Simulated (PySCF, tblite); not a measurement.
**C4H6GeOS: geometry, infrared bands and NMR shifts**

Wanted: the infrared bands and NMR shifts of C4H6GeOS (`Sc1cc[c]([GeH3])o1`), by calculation.

Programs: tblite 0.8.0 and PySCF 2.14.0, with density-fitted response routines of our own. Each step states its level of theory. These are calculated values for one molecule in the gas phase, unless marked as measured. Atoms count from 0, in the outputs and in this text.

## Step 1: Starting geometry

13 atoms, charge 0, multiplicity 1; geometry from: force field or distance geometry start.

Bonds of the start (Å): S0–C1 1.78, C1–C2 1.37, C2–C3 1.38, C3–C4 1.39, C4–Ge5 1.93, C4–O6 1.30, O6–C1 1.31, S0–H7 1.42, C2–H8 1.08, C3–H9 1.07, Ge5–H10 1.54, Ge5–H11 1.56, Ge5–H12 1.57.

## Step 2: Optimising the geometry with GFN2-xTB

Job settings and geometry (Å):

```
{"job": {"kind": "relax", "xc": "GFN2-xTB", "basis": "xTB"}, "charge": 0, "multiplicity": 1}
S     -3.180700    -1.090000     0.366300
C     -1.653500    -0.202900     0.127300
C     -1.444300     1.135700    -0.066200
C     -0.076900     1.286500    -0.190900
C      0.499900     0.034500    -0.035300
Ge     2.370700    -0.414600    -0.106900
O     -0.486300    -0.788000     0.138900
H     -2.913500    -2.450600     0.659200
H     -2.208100     1.891100    -0.125700
H      0.492100     2.173500    -0.345100
H      3.197000     0.635900     0.648500
H      2.780300    -0.375300    -1.607700
H      2.618900    -1.835200     0.519800
```

Launch:

```console
$ OMP_NUM_THREADS=1 python probes_run.py task.json out
```

One launch serves the whole session: the jobs run in the order shown.

Standard output:

```text
step      E/eV     max force
  0    -566.35302    4.355
  1    -566.61188    1.263
  2    -566.68291    1.003
  3    -566.75479    0.659
  4    -566.78401    0.551
  5    -566.83242    0.421
  6    -566.84837    0.295
  7    -566.86106    0.213
  8    -566.86737    0.263
  9    -566.87537    0.255
 10    -566.88034    0.212
 11    -566.88366    0.157
 12    -566.88606    0.138
 13    -566.88872    0.182
 14    -566.89200    0.241
 15    -566.89618    0.268
 16    -566.90102    0.235
 17    -566.90543    0.201
 18    -566.90830    0.151
 19    -566.91011    0.121
 20    -566.91178    0.129
 21    -566.91363    0.129
 22    -566.91570    0.126
 23    -566.91778    0.113
 24    -566.91962    0.094
 25    -566.92116    0.113
 26    -566.92242    0.114
 27    -566.92343    0.121
 28    -566.92447    0.121
 29    -566.92584    0.123
 30    -566.92768    0.126
 31    -566.92974    0.110
 32    -566.93134    0.082
 33    -566.93208    0.057
 34    -566.93238    0.054
 35    -566.93265    0.047
 36    -566.93297    0.048
 37    -566.93332    0.046
 38    -566.93364    0.053
 39    -566.93387    0.041
 40    -566.93400    0.028
 41    -566.93407    0.019
 42    -566.93409    0.008
```

Hardware: 1 thread of Arm Neoverse N1, shared host.

Relaxation path: (not every step is listed)

| step | energy from step 0 (eV) | largest force (eV/Å) |
| --- | --- | --- |
| 0 | 0.0000 | 4.3550 |
| 1 | -0.2589 | 1.2632 |
| 2 | -0.3299 | 1.0026 |
| 3 | -0.4018 | 0.6587 |
| 4 | -0.4310 | 0.5506 |
| 5 | -0.4794 | 0.4214 |
| 6 | -0.4954 | 0.2950 |
| 7 | -0.5080 | 0.2130 |
| 8 | -0.5144 | 0.2627 |
| 10 | -0.5273 | 0.2125 |
| 12 | -0.5330 | 0.1378 |
| 14 | -0.5390 | 0.2414 |
| 16 | -0.5480 | 0.2350 |
| 18 | -0.5553 | 0.1513 |
| 20 | -0.5588 | 0.1286 |
| 22 | -0.5627 | 0.1260 |
| 24 | -0.5666 | 0.0939 |
| 26 | -0.5694 | 0.1135 |
| 28 | -0.5715 | 0.1208 |
| 30 | -0.5747 | 0.1263 |
| 32 | -0.5783 | 0.0819 |
| 34 | -0.5794 | 0.0540 |
| 36 | -0.5799 | 0.0476 |
| 37 | -0.5803 | 0.0459 |
| 38 | -0.5806 | 0.0532 |
| 39 | -0.5808 | 0.0408 |
| 40 | -0.5810 | 0.0282 |
| 41 | -0.5811 | 0.0193 |
| 42 | -0.5811 | 0.0079 |

Close pairs (by a distance rule), those that changed most:

| bond | before (Å) | after (Å) | change (Å) |
| --- | --- | --- | --- |
| S0–H7 | 1.417 | 1.331 | -0.086 |
| Ge5–H12 | 1.572 | 1.488 | -0.084 |
| C4–O6 | 1.296 | 1.364 | +0.068 |
| Ge5–H11 | 1.556 | 1.493 | -0.063 |
| Ge5–H10 | 1.535 | 1.490 | -0.045 |
| C1–O6 | 1.306 | 1.341 | +0.035 |
| C2–C3 | 1.381 | 1.413 | +0.031 |
| S0–C1 | 1.782 | 1.751 | -0.031 |

The end geometry stands in the next job.

## Step 3: Vibrational analysis with GFN2-xTB

Job settings and geometry (Å):

```
{"job": {"kind": "ir", "xc": "GFN2-xTB", "basis": "xTB"}, "charge": 0, "multiplicity": 1}
S     -3.072566    -1.172211     0.385977
C     -1.644336    -0.189098     0.139581
C     -1.513804     1.156276    -0.054417
C     -0.125463     1.382097    -0.184672
C      0.492802     0.170933    -0.062506
Ge     2.308149    -0.478441    -0.112992
O     -0.448464    -0.795647     0.136341
H     -2.384127    -2.300588     0.545305
H     -2.305403     1.875097    -0.094388
H      0.358970     2.324570    -0.345013
H      3.212098     0.452465     0.619716
H      2.799237    -0.603328    -1.517841
H      2.318519    -1.821639     0.527181
```

Standard output:

```text
mode    cm-1     km/mol
  1     -39.4      0.02
  2     106.5      0.23
  3     117.0      0.32
  4     183.6     45.74
  5     228.4      0.10
  6     275.0      2.36
  7     316.6     18.80
  8     488.5      5.80
  9     512.6     76.88
 10     535.4     92.40
 11     589.4     14.74
 12     612.9     12.08
 13     768.5    441.12
 14     800.8     10.06
 15     832.5     12.21
 16     837.5    113.67
 17     849.1     14.26
 18     858.0    116.57
 19     900.3      3.05
 20     924.5     22.06
 21    1035.3     34.38
 22    1100.7      8.27
 23    1146.9     40.18
 24    1210.9      3.05
 25    1346.2     13.55
 26    1441.7     71.87
 27    1553.1     17.62
 28    2021.8    167.75
 29    2089.4    405.06
 30    2120.5    378.90
 31    2437.6     76.80
 32    3167.3     16.25
 33    3192.8      7.41
```

Which atoms move in the most intense modes:

| cm⁻¹ | km/mol | atoms |
| --- | --- | --- |
| 513 | 76.9 | H11 41 %, H10 24 %, H12 11 % |
| 535 | 92.4 | H12 39 %, H10 28 %, H11 14 % |
| 768 | 441.1 | H12 39 %, H10 33 %, H11 25 % |
| 838 | 113.7 | H12 39 %, H10 29 %, H11 16 %, H9 10 % |
| 858 | 116.6 | H11 49 %, H10 31 %, H12 16 % |
| 2022 | 167.8 | H11 54 %, H10 26 %, H12 20 % |
| 2089 | 405.1 | H11 44 %, H10 44 %, H12 11 % |
| 2120 | 378.9 | H12 68 %, H10 29 % |

## Step 4: NMR shieldings: PBE0/pcSseg-1

Settings changed since step 3:

```diff
@@ -1,2 +1,2 @@
-{"job": {"kind": "ir", "xc": "GFN2-xTB", "basis": "xTB"}, "charge": 0, "multiplicity": 1}
+{"job": {"kind": "nmr", "xc": "PBE0", "basis": "pcSseg-1"}, "charge": 0, "multiplicity": 1}
 S     -3.072566    -1.172211     0.385977
```

Level: GIAO PBE0/pcSseg-1 NMR shielding, non-relativistic, gas phase.

Standard output:

```text
coarse grid: 54464 points
cycle   1  E = -2705.4004626161  dE =  6.339e-01  |g| = 9.419e-01  |ddm| = 3.724e+00
cycle   2  E = -2705.3591395502  dE =  4.132e-02  |g| = 1.007e+00  |ddm| = 1.034e+00
cycle   3  E = -2705.4774970834  dE = -1.184e-01  |g| = 1.392e-01  |ddm| = 6.568e-01
cycle   4  E = -2705.4808429976  dE = -3.346e-03  |g| = 6.575e-02  |ddm| = 1.469e-01
cycle   5  E = -2705.4816431298  dE = -8.001e-04  |g| = 1.167e-02  |ddm| = 5.667e-02
cycle   6  E = -2705.4816716396  dE = -2.851e-05  |g| = 5.013e-03  |ddm| = 1.460e-02
cycle   7  E = -2705.4816770862  dE = -5.447e-06  |g| = 9.495e-04  |ddm| = 4.220e-03
final grid: 113056 points
cycle   8  E = -2705.4817116818  dE =  2.175e-07  |g| = 1.356e-03  |ddm| = 2.538e-03
cycle   9  E = -2705.4817107985  dE =  8.833e-07  |g| = 2.309e-03  |ddm| = 3.440e-03
cycle  10  E = -2705.4817121093  dE = -1.311e-06  |g| = 3.096e-04  |ddm| = 2.264e-03
cycle  11  E = -2705.4817121275  dE = -1.825e-08  |g| = 3.621e-05  |ddm| = 2.410e-04
cycle  12  E = -2705.4817121278  dE = -2.838e-10  |g| = 7.046e-06  |ddm| = 3.713e-05
converged SCF energy = -2705.4817121278

GIAO shielding tensors (ppm)
atom      isotropic    diamagn.    paramagn.     s11        s22        s33       span
  0 S      539.813    1053.613    -513.800    297.299    505.094    817.047    519.748
  1 C       32.276     260.137    -227.861    -38.472     45.184     90.116    128.588
  2 C       74.952     253.950    -178.997     -8.910     75.901    157.866    166.776
  3 C       56.391     254.657    -198.266    -42.473     60.510    151.136    193.610
  4 C       35.906     259.475    -223.570    -26.638     35.342     99.013    125.651
  5 Ge    1590.304    2753.750   -1163.446   1538.938   1558.549   1673.426    134.488
  6 O        9.733     401.987    -392.253    -87.532    -65.717    182.449    269.981
  7 H       27.486      28.391      -0.906     20.339     27.214     34.904     14.566
  8 H       25.349      32.330      -6.981     22.459     25.762     27.826      5.367
  9 H       24.735      32.595      -7.861     22.312     24.429     27.462      5.150
 10 H       27.676      28.265      -0.589     20.655     22.894     39.479     18.825
 11 H       27.565      28.138      -0.574     20.946     22.314     39.434     18.488
 12 H       27.701      28.516      -0.815     20.424     23.841     38.838     18.413
```

It took 56 s on 1 thread of Arm Neoverse N1, shared host; peak memory 0.75 GiB.

The references, computed at this level on geometries of the same kind, shield at (ppm): ¹H TMS 31.72, ¹³C TMS 186.9, ¹⁷O H2O 336.1, ³³S CS2 504, ⁷³Ge GeMe4 1331. Their shielding less the atom's gives the shift. The references are single molecules in the gas phase, so shifts against H2O, NH3, PH3, H3PO4 or CFCl3 are not on the usual liquid scales and can be off by tens of ppm. Atoms listed in one row are averaged.

| atoms | environment | σ (ppm) | δ (ppm) |
| --- | --- | --- | --- |
| C1 | aromatic carbon bearing sulfur | 32.3 | 154.6 |
| C4 | substituted aromatic carbon next to the ring oxygen | 35.9 | 151.0 |
| C3 | aromatic CH | 56.4 | 130.5 |
| C2 | aromatic CH | 75.0 | 112.0 |
| H9 | hydrogen on an aromatic CH | 24.73 | 6.98 |
| H8 | hydrogen on an aromatic CH | 25.35 | 6.37 |
| H7 | hydrogen on a thiol sulfur | 27.49 | 4.23 |
| H10, H11, H12 | hydrogen on a germanium bonded to C | 27.65 | 4.07 |
| S0 | thiol sulfur | 540 | -36 |
| Ge5 | germanium bonded to C, 3 H | 1590 | -259 |
| O6 | aromatic ring oxygen | 9.7 | 326.3 |

The run also stored atomic charges by several schemes (e):

| atoms | Mulliken | IAO | Hirshfeld | ESP fit |
| --- | --- | --- | --- | --- |
| S0 | 0.02 | 0.04 | -0.01 | -0.20 |
| C1 | 0.07 | 0.05 | 0.04 | 0.00 |
| C2 | -0.14 | -0.24 | -0.10 | -0.06 |
| C3 | -0.10 | -0.20 | -0.09 | -0.47 |
| C4 | -0.13 | -0.11 | -0.05 | 0.18 |
| Ge5 | 0.38 | 0.51 | 0.30 | 0.23 |
| O6 | -0.40 | -0.24 | -0.07 | -0.17 |

Mayer bond orders: S0–C1 1.04, C1–C2 1.51, C2–C3 1.28, C3–C4 1.58, C4–Ge5 0.82, C4–O6 0.98, O6–C1 1.08.

Ring of atoms C1, C2, C3, C4, O6: NICS(0) -11.2, NICS(1) -9.9, NICS(1)zz -24.2 ppm (means of both faces).

The fields below are evaluated on a grid from the run's orbitals.

Frontier orbitals at PBE0/pcSseg-1, with the share of their density that lies nearest to each atom:

| orbital | energy (eV) | lies on |
| --- | --- | --- |
| HOMO | -6.07 | S0 28 %; C4 23 %; C1, C2 about 15 % each |
| LUMO | -0.12 | C1, C4 about 22 % each; O6 14 %; C3 13 % |

ELF in a plane through or near 10 of the atoms.

Ten even steps from ' ' (0.00) to '@' (1.00):
```
                                                        
                                                        
                                                        
              ..::..              --%%@@**::            
            ++##@@%%++            %%@@@@@@++            
          ==@@@@@@@@@@..    ::..  ++@@@@@@##==--..      
          --%%@@@@@@%%    ==##**  ..##@@++--++##==..    
          ::++++==++==    ##@@%%==..==--####::@@##--    
        ..::..--**++..++::**::..%%==##%%::..**@@##--    
        ..--..====**::%%==**%%##**++::##++++####++..    
        --++++::::..####==::--  ++%%##--    ......      
        --****++--::====**@@**==++==**--                
        ..--==--..    ..==::######**++@@%%**            
                      ++@@@@##**++**@@@@@@@@++          
                    ::@@@@@@@@==..--@@@@@@@@--          
                    ::@@@@@@@@::    --##**--            
                      ++@@@@++                          
                                                        
                                                        
                                                        
```
The map spans 11.5 Å across and 10.0 Å up, centred on the molecule. Atoms in the plane (x, y in Å): S0 (3.1, 1.3), C1 (1.6, 0.2), C2 (1.5, -1.1), C3 (0.2, -1.4), C4 (-0.5, -0.2), Ge5 (-2.3, 0.4), O6 (0.4, 0.8), H7 (2.3, 2.4), H8 (2.3, -1.8), H9 (-0.3, -2.4).

log10 of the density (e/Å³) in the same plane.

Ten even steps from ' ' (-4.0) to '@' (3.0):
```
                                                        
                                                        
                                  ............          
          ....::::::....        ..::--------::....      
        ..::::------::::........::--========--::::..    
      ..::----======----::--------==++**++++====--::..  
    ....::--====++++==----==========++++++++++==--::::..
    ..::----==++++++======++****++==++++##%%**++==--::..
    ..::--==++**####++++++++####**++++++++++++++==--::..
  ....::--==++**@@##++++++********##**++++++====--::..  
  ....::--==++++++++++++##**++++++**++++==------::::..  
    ..::--============++++**++++++**++++==--::::....    
    ..::::------------==++**##****##**++==--::..        
      ....::::::::::--==++**++++++++++**====::..        
        ..........::--==++**++============--::..        
                  ..::--======----------::::..          
                    ..::------::::..::::....            
                      ..........                        
                                                        
                                                        
```
The map spans 11.5 Å across and 10.0 Å up, centred on the molecule. Atoms in the plane (x, y in Å): S0 (3.1, 1.3), C1 (1.6, 0.2), C2 (1.5, -1.1), C3 (0.2, -1.4), C4 (-0.5, -0.2), Ge5 (-2.3, 0.4), O6 (0.4, 0.8), H7 (2.3, 2.4), H8 (2.3, -1.8), H9 (-0.3, -2.4).

On the surface of density 0.002 e/bohr³ the electrostatic potential runs from -0.70 V near S0 to 1.34 V near H7.

## Step 5: Results

| quantity | value |
| --- | --- |
| strongest single infrared mode (GFN2-xTB) | 768 cm⁻¹, 441 km/mol |
| zero-point energy (GFN2-xTB) | 49.5 kcal/mol |
| ¹³C shifts against TMS (PBE0/pcSseg-1) | 154.6, 151.0, 130.5, 112.0 ppm |
| ¹H shifts against TMS (PBE0/pcSseg-1, means over atoms taken as alike) | 6.98, 6.37, 4.23, 4.07 ppm |
| ³³S shifts against CS2 (PBE0/pcSseg-1) | -36 ppm |
| ⁷³Ge shifts against GeMe4 (PBE0/pcSseg-1) | -259 ppm |
| ¹⁷O shifts against H2O (PBE0/pcSseg-1) | 326.3 ppm |
| surface potential, least and greatest | -0.70 V and 1.34 V |

Over 42 steps the energy fell by 0.581 eV; of the close pairs, S0–H7 changed most, 1.417 to 1.331 Å. The lowest mode is imaginary (39i cm⁻¹), so the xTB geometry is not a minimum. The strongest single mode, at 768 cm⁻¹, is spread over several atoms, H12, H10, H11 among them. GFN2-xTB is a fitted tight-binding method: band positions and strengths are rough. Its intensities can rank the bands wrongly. At PBE0/pcSseg-1: The widest tensor belongs to S0: span 520 ppm, with a paramagnetic part of -514 ppm. NICS(1)zz of -24 ppm above the planar ring from C1 marks a diatropic (aromatic) ring current. Spin-orbit coupling is left out, which matters for shieldings and couplings at and beside the heavy atoms.
